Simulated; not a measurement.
# N on a two-dimensional sheet of Ge of the honeycomb type: a line through a two-coordinate scan, part 3 of 4

How does the energy of N on a two-dimensional sheet of Ge of the honeycomb type (2 atoms of substrate and one adsorbate in a 1 × 1 cell) vary with height of N3 above the plane of Ge1, at position of N3 along the first surface vector, from above Ge1 = 1.34 Å?

DFT PBE+D3(BJ), scalar-relativistic, plane waves, PAW. Earlier steps stand in the parts before.

## Step 6: Point (1.34 Å, 2.07 Å)

File input.yaml:

```yaml
crystal:
  lattice:
    - [4.0226895311, 0.0, 0.0]
    - [-2.0113447656, 3.4837513255, 0.0]
    - [0.0, 0.0, 17.6842610258]
  atoms:
    - { symbol: Ge, position: [0.3333333333, 0.6666666667, 0.2648830516] }
    - { symbol: Ge, position: [0.6666666667, 0.3333333333, 0.2261898303] }
    - { symbol: "N", position: [0.6666666667, 0.6666666667, 0.3819362888], spin: 3.0 }
basis:
  ecutwfc: 420
kpoints:
  mp_grid: { grid: [9, 9, 1] }
hamiltonian:
  xc: pbe
  pseudopotentials: { kind: paw, paw: { folder: soft_1 } }
  dispersion: d3bj
scf:
  occupations: { method: gaussian, width: 0.1 }
output:
  forces: true
  eigenvalues: true
  populations: true
magnetization:
  spin_polarized: true
efield:
  axis: 3
  dipole_correction: true
  ramp_width: 0.04
```

The run is started by

```console
$ dft run input.yaml --threads 1 --pin off --max-ram 3072MiB --backend cpu --events-out ev --progress --plain --runs-dir out
```

The program printed:

```text
[... 47 lines left out ...]
SCF 1 converged in 17 iterations: F = -8968.642005 eV  dr2 = 3.76e-9
SCF converged after 17 iterations
Magnetization: 2.1545 μB (17.5773 up, 15.4227 down)
Absolute magnetization: 2.4446 μB (∫|ρ↑−ρ↓|, with the PAW one-centre terms)
Spin contamination: 0.1766 ħ² per cell (⟨S²⟩ above its minimum at these occupations)
Per-site moments (μB) at R_I (Å): [(-0.02390325484057774, 0.9987461980668494), (-0.0012503807356595317, 0.9987461980668494), (1.9239254305638687, 1.0173711421788212)]
Free energy (F): -8968.642005 eV
Harris-Foulkes:  -8968.642005 eV  (|F-HF|=2.62e-8)
Internal energy: -8968.632078 eV  (E = F + TS)
E sigma→0 (E₀):  -8968.637041 eV
Entropy (-TS):   -0.009926 eV (-3.309 meV/atom)
Fermi energy:    -2.686872 eV
Dipole field:    D = -0.110299 V/Å  (p = -0.151065 e·Å, saw-weighted, corrected)
Work function:   Φ+ = 6.5006 eV   Φ− = 4.5500 eV
Levels:          The Fermi level and band energies are counted from a zero that moves with the ramp; work functions are not
--- Per-component energies (eV) ---
  E_band       = -644.023114
  E_kinetic    = 299.381004
  E_local      = -18294.439342  (includes V_loc(G=0)·N_el)
  E_nonlocal   = 470.628430
  E_hartree    = 8838.359187
  E_xc         = -197.609395
  E_vxc        = -198.148752  (∫ρ·V_xc dr)
  E_paw        = -4149.937162  (= ΣΔE_a)
  E_vpaw       = -595.739740  (= ΣTr[D̂ρ^β])
  E_aug_tail   = 0.000754  (compensation charges beyond the density's cutoff)
  E_efield     = 0.008331  (sawtooth field / dipole correction)
  E_vefield    = -2.420333  (∫n·V_field dr)
  E_ewald      = 4065.388922
  E_disp       = -0.412807  (pairwise vdW)
  E_smearing   = -0.009926  (= −TS)
  E_closure    = -0.000000  (closes the sum)
  Σ components = -8968.642005   (vs F -8968.642005, Δ=0.00e0)
--- Forces (eV/Å), atoms counted from 1 ---
  atom   1  Ge     0.54177110     0.05028475     1.31214138
  atom   2  Ge    -0.00146513     0.01813396    -0.13417500
  atom   3  N     -0.54031220    -0.06841419    -1.17794810
  max |Σ_I F_I| component: 1.83e-5 eV/Å
--- Band table (eV; the first three rows and the last of 82) ---
  k-point 0 ↑: bands = ["-27.1694", "-27.1597", "-27.1157", "-27.1053", "-27.1019", "-27.0149", "-26.9249", "-26.9119", "-26.8898", "-26.8806", "-16.4810", "-13.7303", "-6.3667", "-4.6398", "-4.6095", "-4.0552", "-2.9983", "-2.6963", "-1.7512", "0.6633", "1.3341", "1.5411"]
  k-point 1 ↑: bands = ["-27.1743", "-27.1654", "-27.1176", "-27.1033", "-27.0915", "-27.0087", "-26.9367", "-26.9247", "-26.8785", "-26.8716", "-16.4616", "-13.6054", "-6.4617", "-4.9070", "-4.6579", "-4.3660", "-3.6667", "-2.8400", "-0.7024", "0.7751", "1.3057", "1.9307"]
  k-point 2 ↑: bands = ["-27.1824", "-27.1742", "-27.1271", "-27.0917", "-27.0791", "-26.9927", "-26.9542", "-26.9430", "-26.8675", "-26.8562", "-16.4130", "-13.2316", "-7.2430", "-5.4509", "-4.8269", "-4.6292", "-3.9097", "-3.0082", "-0.4814", "0.8286", "2.0226", "2.7166"]
  k-point 40 ↓: bands = ["-27.1923", "-27.1770", "-27.1565", "-27.0841", "-27.0663", "-26.9767", "-26.9704", "-26.9583", "-26.8846", "-26.8189", "-13.3222", "-11.8892", "-9.3654", "-5.1628", "-4.3218", "-2.7060", "-1.3777", "-0.9067", "-0.0326", "0.5124", "3.0142", "3.9487"]
--- Löwdin populations: 3 sites ---
  site symbol       q [e]    m [muB]
     0     Ge     13.7867    -0.1220
     1     Ge     13.9406    -0.0177
     2      N      5.1751     2.2903
  spilling = 0.002954 (of n_electrons = 33.000000)
```

Run time: 67 s. Hardware: 1 thread of Arm Neoverse V1, shared host; peak memory 0.62 GiB.

From the log: work function 6.50 eV (top face), 4.55 eV (bottom face); dipole along +c -0.151 e·Å per cell.

## Step 7: Grid point (1.34 Å, 2.47 Å)

input.yaml: that of step 6 with these lines changed.

```diff
@@ -8,3 +8,3 @@
     - { symbol: Ge, position: [0.6666666667, 0.3333333333, 0.2261898303] }
-    - { symbol: "N", position: [0.6666666667, 0.6666666667, 0.3819362888], spin: 3.0 }
+    - { symbol: "N", position: [0.6666666667, 0.6666666667, 0.4045552718], spin: 3.0 }
 basis:
```

The run is started by

```console
$ dft run input.yaml --threads 1 --pin off --max-ram 3072MiB --backend cpu --events-out ev --progress --plain --runs-dir out
```

The program printed:

```text
[... 47 lines left out ...]
SCF 1 converged in 16 iterations: F = -8968.386632 eV  dr2 = 4.61e-9
SCF converged after 16 iterations
Magnetization: 2.9459 μB (17.9729 up, 15.0271 down)
Absolute magnetization: 3.0670 μB (∫|ρ↑−ρ↓|, with the PAW one-centre terms)
Spin contamination: 0.0428 ħ² per cell (⟨S²⟩ above its minimum at these occupations)
Per-site moments (μB) at R_I (Å): [(-0.008617770368904336, 0.9987461980668494), (0.08544964265066707, 0.9987461980668494), (2.469410807929015, 1.1593307511675248)]
Free energy (F): -8968.386632 eV
Harris-Foulkes:  -8968.386632 eV  (|F-HF|=6.17e-8)
Internal energy: -8968.383602 eV  (E = F + TS)
E sigma→0 (E₀):  -8968.385117 eV
Entropy (-TS):   -0.003030 eV (-1.010 meV/atom)
Fermi energy:    -2.402452 eV
Dipole field:    D = -0.069538 V/Å  (p = -0.095238 e·Å, saw-weighted, corrected)
Work function:   Φ+ = 5.8345 eV   Φ− = 4.6048 eV
Levels:          The Fermi level and band energies are counted from a zero that moves with the ramp; work functions are not
--- Per-component energies (eV) ---
  E_band       = -635.950857
  E_kinetic    = 299.742141
  E_local      = -17793.387218  (includes V_loc(G=0)·N_el)
  E_nonlocal   = 470.830548
  E_hartree    = 8591.319266
  E_xc         = -197.699153
  E_vxc        = -198.217211  (∫ρ·V_xc dr)
  E_paw        = -4149.966793  (= ΣΔE_a)
  E_vpaw       = -595.712186  (= ΣTr[D̂ρ^β])
  E_aug_tail   = 0.000763  (compensation charges beyond the density's cutoff)
  E_efield     = 0.003311  (sawtooth field / dipole correction)
  E_vefield    = -1.849638  (∫n·V_field dr)
  E_ewald      = 3811.187207
  E_disp       = -0.413675  (pairwise vdW)
  E_smearing   = -0.003030  (= −TS)
  E_closure    = -0.000000  (closes the sum)
  Σ components = -8968.386632   (vs F -8968.386632, Δ=0.00e0)
--- Forces (eV/Å), atoms counted from 1 ---
  atom   1  Ge     0.18936185    -0.00705239     0.46374918
  atom   2  Ge     0.00161676    -0.02785323    -0.10559009
  atom   3  N     -0.19099666     0.03490330    -0.35819939
  max |Σ_I F_I| component: 4.03e-5 eV/Å
--- Band table (eV; the first three rows and the last of 82) ---
  k-point 0 ↑: bands = ["-26.8531", "-26.8514", "-26.8047", "-26.8033", "-26.8015", "-26.7192", "-26.6114", "-26.6079", "-26.5732", "-26.5715", "-16.6358", "-13.6206", "-6.2663", "-4.8268", "-4.7960", "-4.4191", "-2.7843", "-2.7277", "-1.6562", "0.6363", "1.5706", "1.6220"]
  k-point 1 ↑: bands = ["-26.8588", "-26.8567", "-26.8155", "-26.7966", "-26.7865", "-26.7122", "-26.6241", "-26.6208", "-26.5643", "-26.5599", "-16.6243", "-13.4873", "-6.3232", "-4.9198", "-4.8554", "-4.6274", "-3.7174", "-2.9821", "-0.5407", "0.6906", "1.5095", "2.0995"]
  k-point 2 ↑: bands = ["-26.8680", "-26.8647", "-26.8272", "-26.7845", "-26.7717", "-26.6937", "-26.6444", "-26.6407", "-26.5555", "-26.5408", "-16.5951", "-13.0922", "-6.9997", "-5.4006", "-5.0134", "-4.8406", "-3.8869", "-3.4374", "-0.3546", "0.6452", "2.2189", "2.9491"]
  k-point 40 ↓: bands = ["-26.8720", "-26.8596", "-26.8400", "-26.7690", "-26.7453", "-26.6520", "-26.6436", "-26.6304", "-26.5597", "-26.4988", "-12.5757", "-11.7702", "-9.0085", "-4.7892", "-3.7990", "-2.0729", "-1.0717", "-0.8369", "-0.2014", "0.5446", "3.2921", "4.1331"]
--- Löwdin populations: 3 sites ---
  site symbol       q [e]    m [muB]
     0     Ge     13.8751    -0.0913
     1     Ge     13.9489     0.2682
     2      N      5.0918     2.7657
  spilling = 0.002551 (of n_electrons = 33.000000)
```

Wall time 74 s (1 thread of Arm Neoverse V1, shared host); peak memory 0.62 GiB.

From the log: work function 5.83 eV (top face), 4.60 eV (bottom face); dipole along +c -0.095 e·Å per cell.

## Step 8: Changed: symmetry.detect false, ecutwfc 58.8 Ry

input.yaml: that of step 7 with these lines changed.

```diff
@@ -9,4 +9,5 @@
     - { symbol: "N", position: [0.6666666667, 0.6666666667, 0.4045552718], spin: 3.0 }
+  symmetry: { detect: false }
 basis:
-  ecutwfc: 420
+  ecutwfc: "58.8 Ry"
 kpoints:
@@ -22,3 +23,2 @@
   eigenvalues: true
-  populations: true
 magnetization:
```

The run is started by

```console
$ dft run input.yaml --threads 1 --pin off --max-ram 3072MiB --backend cpu --events-out ev --progress --plain --runs-dir out
```

The program printed:

```text
Warning: RAYON_NUM_THREADS=1 ignored (pool sized by the plan → 1); use --threads N
[... 9 set-up lines as earlier in the session ...]
Crystal: 3 atoms, lattice volume = 247.828 Å³
Basis set: ecut = 800.0147556320471 eV, 12753 PW (Γ), exchange–correlation on 80×80×360 points (8 copies of the dense FFT grid, shifted against one another)
Bands: 22, of which v1, the nominal top of the filled ones, is band 17 counted from 1 (16 counted from 0)
[... 1 set-up line as earlier in the session ...]
k-points: 41 of 81 (time reversal used)
[... 6 set-up lines as earlier in the session ...]
Starting moments: Σ|m| = 3 μB on 1 of 3 sites
[... 2 set-up lines as earlier in the session ...]
iter 1 solved again at ethr=2.00e-3 eV; its pass at ethr=3.10e-3 eV (dr2=6.61e-1 eV) is discarded
SCF iter   1: F=—  HF=-8968.424914 eV  |F-HF|=—  |Δ(HF+E_count)|=         —  Δρ=9.65e-3 (↑7.75e-3 ↓9.65e-3)  dr2=6.62e-1  dr2_m=3.34e-2  M=2.881 μB ∫|m|=2.918 μB  β_m=0.30  ethr=2.00e-3  p=-0.000 e·Å  D=-9.13e-9 V/Å  ΔV_dip=0.00 eV  dr2_dipole=4.41e-2  V_vac-E_F(+/−)=5.85/5.85 eV  ⟨swp⟩=1.0  Hψ=12000  notcnv=0
efield: sawtooth ramp at fractional position 0.7954 (placed from the atoms, in the widest stretch of the axis that holds none; the zero of the levels goes with the place), width 0.0400; the density the first Hamiltonian is built on has a dipole p = -0.000 e·Å; the dipole correction subtracts the counter field D = -9.13e-9 V/Å, which shifts the + side's vacuum level by +0.00 eV against the − side's; the planar-averaged density in the ramp window peaks in size at 3.3e-8 e/Å³
preconditioner: auto → LDOS  [metal: Δε(μ)=0.038 eV  Ē_g=8.251 eV  σ=0.100 eV  W_gap=0.21  n_scr=40 (ndim 8)  ℏωp=8.2 eV  f_vac=0.645  D(μ)=1.27/eV (n_scr^D=4)]
spin=Collinear: LDOS preconditioning applied to the charge; magnetization (m = ρ↑ − ρ↓) channel mixes plain (no charge-response kernel on spin).
SCF iter   2: F=—  HF=-8968.406230 eV  |F-HF|=—  |Δ(HF+E_count)|=   1.87e-2  Δρ=7.29e-3 (↑5.37e-3 ↓7.29e-3)  dr2=3.90e-1  dr2_m=1.96e-2  M=2.863 μB ∫|m|=2.913 μB  β_m=0.30  ethr=2.00e-3  p=-0.015 e·Å  D=-1.12e-2 V/Å  ΔV_dip=0.20 eV  dr2_dipole=4.70e-2  V_vac-E_F(+/−)=5.76/5.57 eV  ⟨swp⟩=2.4  Hψ=2456  notcnv=0  defer=3  κ⁻¹=1.0e0(r=1)
SCF iter   3: F=—  HF=-8968.364967 eV  |F-HF|=—  |Δ(HF+E_count)|=   4.13e-2  Δρ=3.55e-3 (↑1.97e-3 ↓3.55e-3)  dr2=6.46e-2  dr2_m=1.33e-2  M=2.878 μB ∫|m|=2.936 μB  β_m=0.30  ethr=1.18e-3  p=-0.054 e·Å  D=-3.91e-2 V/Å  ΔV_dip=0.69 eV  dr2_dipole=1.65e-2  V_vac-E_F(+/−)=5.60/4.91 eV  ⟨swp⟩=3.8  Hψ=3516  notcnv=0  defer=23  κ⁻¹=3.3e-2(r=2)
SCF iter   4: F=—  HF=-8968.378137 eV  |F-HF|=—  |Δ(HF+E_count)|=   1.32e-2  Δρ=2.35e-3 (↑1.29e-3 ↓2.35e-3)  dr2=2.58e-2  dr2_m=6.47e-3  M=2.895 μB ∫|m|=2.959 μB  β_m=0.30  ethr=1.96e-4  p=-0.067 e·Å  D=-4.92e-2 V/Å  ΔV_dip=0.87 eV  dr2_dipole=6.87e-3  V_vac-E_F(+/−)=5.66/4.79 eV  ⟨swp⟩=1.7  Hψ=2355  notcnv=0  defer=66  κ⁻¹=4.0e-3(r=3)
SCF iter   5: F=—  HF=-8968.384026 eV  |F-HF|=—  |Δ(HF+E_count)|=   5.89e-3  Δρ=1.68e-3 (↑9.66e-4 ↓1.68e-3)  dr2=1.35e-2  dr2_m=3.45e-3  M=2.905 μB ∫|m|=2.975 μB  β_m=0.30  ethr=7.82e-5  p=-0.075 e·Å  D=-5.51e-2 V/Å  ΔV_dip=0.97 eV  dr2_dipole=3.56e-3  V_vac-E_F(+/−)=5.69/4.72 eV  ⟨swp⟩=1.0  Hψ=1771  notcnv=0  defer=66  κ⁻¹=1.6e-4(r=4)
SCF iter   6: F=—  HF=-8968.385868 eV  |F-HF|=—  |Δ(HF+E_count)|=   1.84e-3  Δρ=1.02e-3 (↑7.76e-4 ↓1.02e-3)  dr2=2.08e-3  dr2_m=1.75e-3  M=2.918 μB ∫|m|=2.993 μB  β_m=1.00  ethr=4.10e-5  p=-0.087 e·Å  D=-6.32e-2 V/Å  ΔV_dip=1.12 eV  dr2_dipole=5.56e-4  V_vac-E_F(+/−)=5.77/4.65 eV  ⟨swp⟩=1.5  Hψ=1851  notcnv=0  defer=66  κ⁻¹=1.6e-5(r=5)
SCF iter   7: F=—  HF=-8968.390633 eV  |F-HF|=—  |Δ(HF+E_count)|=   4.76e-3  Δρ=4.50e-4 (↑3.01e-4 ↓4.50e-4)  dr2=1.51e-3  dr2_m=2.52e-4  M=2.930 μB ∫|m|=3.024 μB  β_m=0.30  ethr=6.30e-6  p=-0.090 e·Å  D=-6.57e-2 V/Å  ΔV_dip=1.16 eV  dr2_dipole=4.14e-4  V_vac-E_F(+/−)=5.79/4.63 eV  ⟨swp⟩=2.0  Hψ=2347  notcnv=0  defer=66  κ⁻¹=1.6e-5(r=6)
SCF iter   8: F=—  HF=-8968.390726 eV  |F-HF|=—  |Δ(HF+E_count)|=   9.34e-5  Δρ=3.60e-4 (↑2.72e-4 ↓3.60e-4)  dr2=9.29e-4  dr2_m=1.72e-4  M=2.933 μB ∫|m|=3.030 μB  β_m=1.00  ethr=4.57e-6  p=-0.091 e·Å  D=-6.67e-2 V/Å  ΔV_dip=1.18 eV  dr2_dipole=2.46e-4  V_vac-E_F(+/−)=5.81/4.63 eV  ⟨swp⟩=1.0  Hψ=1729  notcnv=0  defer=66  κ⁻¹=1.2e-5(r=7)
SCF iter   9: F=—  HF=-8968.391177 eV  |F-HF|=—  |Δ(HF+E_count)|=   4.51e-4  Δρ=1.67e-4 (↑1.63e-4 ↓1.67e-4)  dr2=6.51e-6  dr2_m=5.96e-5  M=2.941 μB ∫|m|=3.048 μB  β_m=1.00  ethr=2.82e-6  p=-0.096 e·Å  D=-6.99e-2 V/Å  ΔV_dip=1.24 eV  dr2_dipole=3.22e-7  V_vac-E_F(+/−)=5.84/4.61 eV  ⟨swp⟩=2.0  Hψ=2230  notcnv=0  defer=66  κ⁻¹=1.0e-6(r=8)
SCF iter  10: F=—  HF=-8968.391299 eV  |F-HF|=—  |Δ(HF+E_count)|=   1.22e-4  Δρ=8.06e-5 (↑8.06e-5 ↓7.91e-5)  dr2=6.90e-6  dr2_m=1.35e-5  M=2.944 μB ∫|m|=3.057 μB  β_m=1.00  ethr=1.97e-8  p=-0.096 e·Å  D=-6.98e-2 V/Å  ΔV_dip=1.23 eV  dr2_dipole=1.92e-6  V_vac-E_F(+/−)=5.84/4.60 eV  ⟨swp⟩=3.0  Hψ=3735  notcnv=0  defer=66  κ⁻¹=8.5e-7(r=8)
SCF iter  11: F=—  HF=-8968.391313 eV  |F-HF|=—  |Δ(HF+E_count)|=   1.44e-5  Δρ=5.13e-5 (↑3.92e-5 ↓5.13e-5)  dr2=1.20e-5  dr2_m=3.53e-6  M=2.945 μB ∫|m|=3.061 μB  β_m=1.20  ethr=1.97e-8  p=-0.095 e·Å  D=-6.92e-2 V/Å  ΔV_dip=1.22 eV  dr2_dipole=2.36e-6  V_vac-E_F(+/−)=5.83/4.61 eV  ⟨swp⟩=2.6  Hψ=3354  notcnv=0  defer=67
Mixer restart at iter 11: flushing history
spin-set hold released at iteration 11 (site moments contracting): the magnetisation degrees of freedom join the quasi-Newton model from the next iteration; the mixer history was flushed
SCF iter  12: F=—  HF=-8968.391308 eV  |F-HF|=—  |Δ(HF+E_count)|=   4.81e-6  Δρ=2.83e-5 (↑2.26e-5 ↓2.83e-5)  dr2=9.33e-6  dr2_m=5.48e-7  M=2.946 μB ∫|m|=3.063 μB  β_m=0.63  ethr=1.97e-8  p=-0.095 e·Å  D=-6.93e-2 V/Å  ΔV_dip=1.23 eV  dr2_dipole=1.75e-6  V_vac-E_F(+/−)=5.83/4.61 eV  ⟨swp⟩=2.0  Hψ=2273  notcnv=0  defer=67
density mixer auto → msr1: a metal under ldos (density of states about μ 0.53 of a free-electron gas's, 40 screened modes)
SCF iter  13: F=—  HF=-8968.391278 eV  |F-HF|=—  |Δ(HF+E_count)|=   3.05e-5  Δρ=2.98e-5 (↑2.98e-5 ↓2.98e-5)  dr2=2.07e-7  dr2_m=1.97e-6  M=2.947 μB ∫|m|=3.068 μB  β_m=0.81  ethr=1.97e-8  p=-0.095 e·Å  D=-6.96e-2 V/Å  ΔV_dip=1.23 eV  dr2_dipole=1.33e-9  V_vac-E_F(+/−)=5.83/4.60 eV  ⟨swp⟩=2.2  Hψ=3008  notcnv=0  defer=68
SCF iter  14: F=—  HF=-8968.391288 eV  |F-HF|=—  |Δ(HF+E_count)|=   9.67e-6  Δρ=1.42e-5 (↑1.26e-5 ↓1.42e-5)  dr2=1.12e-7  dr2_m=4.00e-7  M=2.946 μB ∫|m|=3.066 μB  β_m=0.91  ethr=3.03e-10  p=-0.095 e·Å  D=-6.96e-2 V/Å  ΔV_dip=1.23 eV  dr2_dipole=3.37e-8  V_vac-E_F(+/−)=5.83/4.60 eV  ⟨swp⟩=11.1  Hψ=9877  notcnv=0
SCF iter  15: F=—  HF=-8968.391290 eV  |F-HF|=—  |Δ(HF+E_count)|=   2.11e-6  Δρ=4.77e-6 (↑4.77e-6 ↓3.16e-6)  dr2=1.51e-7  dr2_m=2.31e-8  M=2.946 μB ∫|m|=3.064 μB  β_m=0.79  ethr=3.03e-10  p=-0.095 e·Å  D=-6.95e-2 V/Å  ΔV_dip=1.23 eV  dr2_dipole=1.60e-8  V_vac-E_F(+/−)=5.83/4.61 eV  ⟨swp⟩=7.1  Hψ=8667  notcnv=0
SCF iter  16: F=-8968.391290 eV  HF=-8968.391290 eV  |F-HF|=1.62e-8  |Δ(HF+E_count)|=   4.92e-8  Δρ=1.50e-6 (↑1.35e-6 ↓1.50e-6)  dr2=5.22e-9  dr2_m=3.70e-9  M=2.946 μB ∫|m|=3.064 μB  ethr=3.03e-10  p=-0.095 e·Å  D=-6.95e-2 V/Å  ΔV_dip=1.23 eV  dr2_dipole=3.17e-10  V_vac-E_F(+/−)=5.83/4.60 eV  ⟨swp⟩=3.1  Hψ=7161  notcnv=0
SCF 1 converged in 16 iterations: F = -8968.391290 eV  dr2 = 5.22e-9
SCF converged after 16 iterations
Magnetization: 2.9459 μB (17.9730 up, 15.0270 down)
Absolute magnetization: 3.0654 μB (∫|ρ↑−ρ↓|, with the PAW one-centre terms)
Spin contamination: 0.0429 ħ² per cell (⟨S²⟩ above its minimum at these occupations)
Per-site moments (μB) at R_I (Å): [(-0.008628918933259054, 0.9987461980668494), (0.08545969487060952, 0.9987461980668494), (2.4692913608770057, 1.1593307511675248)]
Free energy (F): -8968.391290 eV
Harris-Foulkes:  -8968.391290 eV  (|F-HF|=1.62e-8)
Internal energy: -8968.388262 eV  (E = F + TS)
E sigma→0 (E₀):  -8968.389776 eV
Entropy (-TS):   -0.003028 eV (-1.009 meV/atom)
Fermi energy:    -2.402284 eV
Dipole field:    D = -0.069515 V/Å  (p = -0.095207 e·Å, saw-weighted, corrected)
Work function:   Φ+ = 5.8341 eV   Φ− = 4.6047 eV
Levels:          The Fermi level and band energies are counted from a zero that moves with the ramp; work functions are not
--- Per-component energies (eV) ---
  E_band       = -636.012567
  E_kinetic    = 299.673188
  E_local      = -17793.530255  (includes V_loc(G=0)·N_el)
  E_nonlocal   = 471.082894
  E_hartree    = 8591.455053
  E_xc         = -197.681259
  E_vxc        = -198.194012  (∫ρ·V_xc dr)
  E_paw        = -4150.164692  (= ΣΔE_a)
  E_vpaw       = -596.110700  (= ΣTr[D̂ρ^β])
  E_aug_tail   = -0.000032  (compensation charges beyond the density's cutoff)
  E_efield     = 0.003309  (sawtooth field / dipole correction)
  E_vefield    = -1.849044  (∫n·V_field dr)
  E_ewald      = 3811.187207
  E_disp       = -0.413675  (pairwise vdW)
  E_smearing   = -0.003028  (= −TS)
  E_closure    = 0.000000  (closes the sum)
  Σ components = -8968.391290   (vs F -8968.391290, Δ=0.00e0)
--- Forces (eV/Å), atoms counted from 1 ---
  atom   1  Ge     0.18915119    -0.00708555     0.46347562
  atom   2  Ge     0.00165361    -0.02781985    -0.10543412
  atom   3  N     -0.19082336     0.03490289    -0.35809343
  max |Σ_I F_I| component: 5.19e-5 eV/Å
--- Band table (eV; the first three rows and the last of 82) ---
  k-point 0 ↑: bands = ["-26.8563", "-26.8545", "-26.8079", "-26.8066", "-26.8047", "-26.7224", "-26.6146", "-26.6112", "-26.5764", "-26.5747", "-16.6350", "-13.6202", "-6.2662", "-4.8270", "-4.7962", "-4.4194", "-2.7842", "-2.7277", "-1.6559", "0.6365", "1.5704", "1.6218"]
  k-point 1 ↑: bands = ["-26.8620", "-26.8599", "-26.8188", "-26.7998", "-26.7897", "-26.7155", "-26.6273", "-26.6240", "-26.5675", "-26.5631", "-16.6234", "-13.4869", "-6.3231", "-4.9201", "-4.8557", "-4.6276", "-3.7174", "-2.9821", "-0.5405", "0.6907", "1.5093", "2.0992"]
  k-point 2 ↑: bands = ["-26.8711", "-26.8678", "-26.8304", "-26.7877", "-26.7749", "-26.6969", "-26.6476", "-26.6439", "-26.5587", "-26.5440", "-16.5942", "-13.0918", "-6.9995", "-5.4008", "-5.0138", "-4.8409", "-3.8869", "-3.4373", "-0.3546", "0.6453", "2.2190", "2.9492"]
  k-point 40 ↓: bands = ["-26.8751", "-26.8628", "-26.8433", "-26.7723", "-26.7485", "-26.6552", "-26.6468", "-26.6337", "-26.5629", "-26.5020", "-12.5751", "-11.7698", "-9.0082", "-4.7890", "-3.7989", "-2.0727", "-1.0713", "-0.8362", "-0.2013", "0.5444", "3.2919", "4.1327"]
```

Run time: 3 min. Hardware: 1 thread of Arm Neoverse V1, shared host; peak memory 1.3 GiB.

```csv
run,ending,energy change,gap (eV),abs. moment (μB),force (eV/Å),cycles,time
step 7,converged,0,0.00,3.07,0.50,16,74 s
variant,converged,-1.6 meV/atom,0.00,3.07,0.50,16,3 min
```

Changing the use of symmetry and cutoff moves the energy by -1.6 meV/atom. More plane waves (800.015 against 420 eV) lower the energy, so the reference carries at least that much basis error. Cost: 3 min against 74 s.

(Part 3 of 4 ends here.)
